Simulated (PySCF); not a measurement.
# doublet C3H9ClSn+: levels of theory compared

We compute a comparison of 4 runs (U-wB97X/def2-SVP, UB2PLYP/def2-SVP, UCAM-B3LYP/def2-SVP, UM06-2X/def2-SVP) of doublet C3H9ClSn+. The job is set up through a Python script.

Program for the calculation: PySCF 2.14.0.

**1. The molecule**

C3H9ClSn+: 14 atoms, total charge +1, spin state doublet. As SMILES of the parent species, `[CH3][Sn]([CH3])([CH3])[Cl]`. The shape is that of a PBE0-D4/def2-TZVP optimisation. That shape belongs to the parent species and isn't relaxed for this state.

Bond lengths: C1–Sn2 2.133 Å, Sn2–C3 2.133 Å, Sn2–C4 2.133 Å, Sn2–Cl5 2.359 Å, C1–H6 1.090 Å, C1–H7 1.091 Å, C1–H8 1.090 Å, C3–H9 1.090 Å, C3–H10 1.091 Å, C3–H11 1.090 Å, C4–H12 1.091 Å, C4–H13 1.090 Å, C4–H14 1.090 Å. Some angles: C1–Sn2–C3 113.6°, C1–Sn2–C4 113.6°, C1–Sn2–Cl5 104.9°, C3–Sn2–C4 113.6°, C3–Sn2–Cl5 104.9°, C4–Sn2–Cl5 104.9°, Sn2–C1–H6 109.6°, Sn2–C1–H7 110.3°, Sn2–C1–H8 109.6°, Sn2–C3–H9 109.6°.

**2. The energy at U-wB97X/def2-SVP (core potential) (run 1)**

Input file calc.py:

```python
from pyscf import gto, dft

mol = gto.M(
    atom='''
C   -1.897530   0.821980  -0.083740
Sn   0.105010   0.126990  -0.322450
C    1.474830   0.974030   1.076230
C    0.259110  -1.993860  -0.491150
Cl   0.789820   0.955280  -2.422100
H   -2.519280   0.427890  -0.887440
H   -2.300440   0.492650   0.875410
H   -1.912850   1.911020  -0.123440
H    2.489160   0.660940   0.829400
H    1.234290   0.644320   2.088260
H    1.417160   2.061430   1.030890
H   -0.028630  -2.469900   0.447650
H    1.286650  -2.266990  -0.730730
H   -0.397310  -2.345770  -1.286830
''',
    basis='def2-svp',
    charge=1,
    verbose=3,
    max_memory=1860,
    ecp={'Sn': 'def2-svp'},
    spin=1,
)

mf = dft.UKS(mol, xc='wb97x')
mf.conv_tol = 1e-10
mf.grids.level = 5
mf.kernel()
if not mf.converged:
    mf = mf.newton().run(mf.mo_coeff, mf.mo_occ)

e_final = mf.e_tot
print('E = %.10f Eh' % e_final)
```

The run is started by

```sh
OMP_NUM_THREADS=1 python calc.py
```

What it wrote:

```text
WARN: HOMO -0.750917002871781 >= LUMO -0.750917002871784

converged SCF energy = -793.691145665394  <S^2> = 0.76852809  2S+1 = 2.018443
E = -793.6911456654 Eh
```

Run time: 3.1 min. Hardware: 1 thread of Intel Xeon 6975P-C (Granite Rapids), shared host; peak memory 0.83 GiB.

**3. A single-point energy at UB2PLYP/def2-SVP (core potential) (run 2)**

Input file calc.py:

```python
from pyscf import gto, dft, mp

molecule = gto.M(
    atom=[
    ('C', (-1.897530, 0.821980, -0.083740)),
    ('Sn', (0.105010, 0.126990, -0.322450)),
    ('C', (1.474830, 0.974030, 1.076230)),
    ('C', (0.259110, -1.993860, -0.491150)),
    ('Cl', (0.789820, 0.955280, -2.422100)),
    ('H', (-2.519280, 0.427890, -0.887440)),
    ('H', (-2.300440, 0.492650, 0.875410)),
    ('H', (-1.912850, 1.911020, -0.123440)),
    ('H', (2.489160, 0.660940, 0.829400)),
    ('H', (1.234290, 0.644320, 2.088260)),
    ('H', (1.417160, 2.061430, 1.030890)),
    ('H', (-0.028630, -2.469900, 0.447650)),
    ('H', (1.286650, -2.266990, -0.730730)),
    ('H', (-0.397310, -2.345770, -1.286830)),
],
    basis='def2-svp',
    spin=1,
    max_memory=1860,
    verbose=4,
    charge=1,
    ecp={'Sn': 'def2-svp'},
)

calc0 = dft.UKS(molecule)
calc0.xc = '0.53*HF + 0.47*B88, 0.73*LYP'
calc0.conv_tol = 1e-10
calc0.grids.level = 5
calc0.kernel()
if not calc0.converged:
    calc0 = calc0.newton().run(calc0.mo_coeff, calc0.mo_occ)

pt = mp.MP2(calc0, frozen=12).run()
etot = calc0.e_tot + 0.27 * pt.e_corr
print('PT2 part  %.8f' % (0.27 * pt.e_corr))
print('Final energy', etot)
```

The run is started by

```sh
OMP_NUM_THREADS=1 python calc.py
```

What it wrote:

```text
PySCF version 2.14.0

[... 64 lines left out ...]
WARN: beta  nocc = 32  HOMO -0.723111721058297 >= LUMO -0.723103542630961
[... 1 line left out ...]
WARN: HOMO -0.723103542630962 >= LUMO -0.723103542630961
[... 110 lines left out ...]
converged SCF energy = -792.887585941963  <S^2> = 0.7769106  2S+1 = 2.026732
[... 1 line left out ...]
******** <class 'pyscf.mp.ump2.UMP2'> ********
nocc = (np.int64(21), np.int64(20)), nmo = (119, 119)
frozen orbitals 12
E(UMP2) = -793.724464956377  E_corr = -0.836879014414032
E(SCS-UMP2) = -793.716851000655  E_corr = -0.829265058691964
E_corr(same-spin) = -0.201911259928701
E_corr(oppo-spin) = -0.634967754485331
PT2 part  -0.22595733
Final energy -793.1135432758543
```

Wall time 97 s (1 thread of Intel Xeon 6975P-C (Granite Rapids), shared host); peak memory 0.83 GiB.

**4. A single-point energy at UCAM-B3LYP/def2-SVP (core potential) (run 3)**

Input file input.xyz:

```xyz
14

C     -1.897530     0.821980    -0.083740
Sn     0.105010     0.126990    -0.322450
C      1.474830     0.974030     1.076230
C      0.259110    -1.993860    -0.491150
Cl     0.789820     0.955280    -2.422100
H     -2.519280     0.427890    -0.887440
H     -2.300440     0.492650     0.875410
H     -1.912850     1.911020    -0.123440
H      2.489160     0.660940     0.829400
H      1.234290     0.644320     2.088260
H      1.417160     2.061430     1.030890
H     -0.028630    -2.469900     0.447650
H      1.286650    -2.266990    -0.730730
H     -0.397310    -2.345770    -1.286830
```

Input file input.py:

```python
from pyscf import gto, dft

molecule = gto.M(
    atom='input.xyz',
    charge=1,
    ecp={'Sn': 'def2-svp'},
    basis='def2-svp',
    max_memory=1860,
    spin=1,
    verbose=3,
)

calc0 = dft.UKS(molecule)
calc0.xc = 'cam-b3lyp'
calc0.conv_tol = 1e-10
calc0.grids.level = 5
calc0.kernel()
if not calc0.converged:
    calc0 = calc0.newton().run(calc0.mo_coeff, calc0.mo_occ)

e_final = calc0.e_tot
print('E(%s) = %.9f' % ('CAM-B3LYP', e_final))
```

The run is started by

```sh
OMP_NUM_THREADS=1 python input.py
```

What it wrote:

```text
WARN: HOMO -0.731171903387149 >= LUMO -0.731171903387152

converged SCF energy = -793.597743540229  <S^2> = 0.7652001  2S+1 = 2.0151428
E(CAM-B3LYP) = -793.597743540
```

Run time: 2.5 min. Hardware: 1 thread of Intel Xeon 6975P-C (Granite Rapids), shared host; peak memory 0.83 GiB.

**5. The energy at UM06-2X/def2-SVP (core potential) (run 4)**

Input file calc.py:

```python
from pyscf import gto, dft

mol = gto.M(
    atom='''
C     -3.585812     1.553317    -0.158246
Sn     0.198440     0.239976    -0.609342
C      2.787025     1.840650     2.033780
C      0.489647    -3.767849    -0.928139
Cl     1.492543     1.805218    -4.577106
H     -4.760749     0.808595    -1.677019
H     -4.347202     0.930974     1.654285
H     -3.614763     3.611304    -0.233268
H      4.703831     1.248996     1.567339
H      2.332470     1.217588     3.946239
H      2.678044     3.895538     1.948100
H     -0.054103    -4.667435     0.845936
H      2.431416    -4.283990    -1.380880
H     -0.750807    -4.432863    -2.431756
''',
    charge=1,
    unit='bohr',
    verbose=3,
    basis='def2-svp',
    spin=1,
    max_memory=1860,
    ecp={'Sn': 'def2-svp'},
)

ks = dft.UKS(mol, xc='m06-2x')
ks.grids.level = 5
ks.conv_tol = 1e-10
ks.kernel()
if not ks.converged:
    ks = ks.newton().run(ks.mo_coeff, ks.mo_occ)

etot = ks.e_tot
print('Final energy', etot)
```

The run is started by

```sh
OMP_NUM_THREADS=1 python calc.py
```

What it wrote:

```text
WARN: HOMO -0.729975621280151 >= LUMO -0.729975621280153

converged SCF energy = -793.529586320829  <S^2> = 0.76443189  2S+1 = 2.0143802
Final energy -793.5295863208287
```

It took 3.1 min on 1 thread of Intel Xeon 6975P-C (Granite Rapids), shared host; peak memory 0.9 GiB.

**6. Overview of the runs**

| run | level | frozen core orbitals | energy (Eh) | HOMO energy (eV) | LUMO energy (eV) | ⟨S²⟩ | wall time |
| --- | --- | --- | --- | --- | --- | --- | --- |
| 1 | U-wB97X/def2-SVP (core potential) | – | -793.691146 | -15.06 | -9.98 | 0.769 | 3.1 min |
| 2 | UB2PLYP/def2-SVP (core potential) | 12 | -793.113543 | -13.71 | -10.51 | 0.777 | 97 s |
| 3 | UCAM-B3LYP/def2-SVP (core potential) | – | -793.597744 | -14.09 | -10.71 | 0.765 | 2.5 min |
| 4 | UM06-2X/def2-SVP (core potential) | – | -793.529586 | -13.95 | -11.04 | 0.764 | 3.1 min |

**7. Summary of results**

```
                                 quantity          value
                      run 4: total energy  -793.52959 Eh
run 4: HOMO energy (highest over α and β)      -13.95 eV
 run 4: LUMO energy (lowest over α and β)      -11.04 eV
                              run 4: ⟨S²⟩          0.764
```

In words: Totals of different functionals can't be ranked against each other. All runs together took 10 min, the longest 3.1 min.
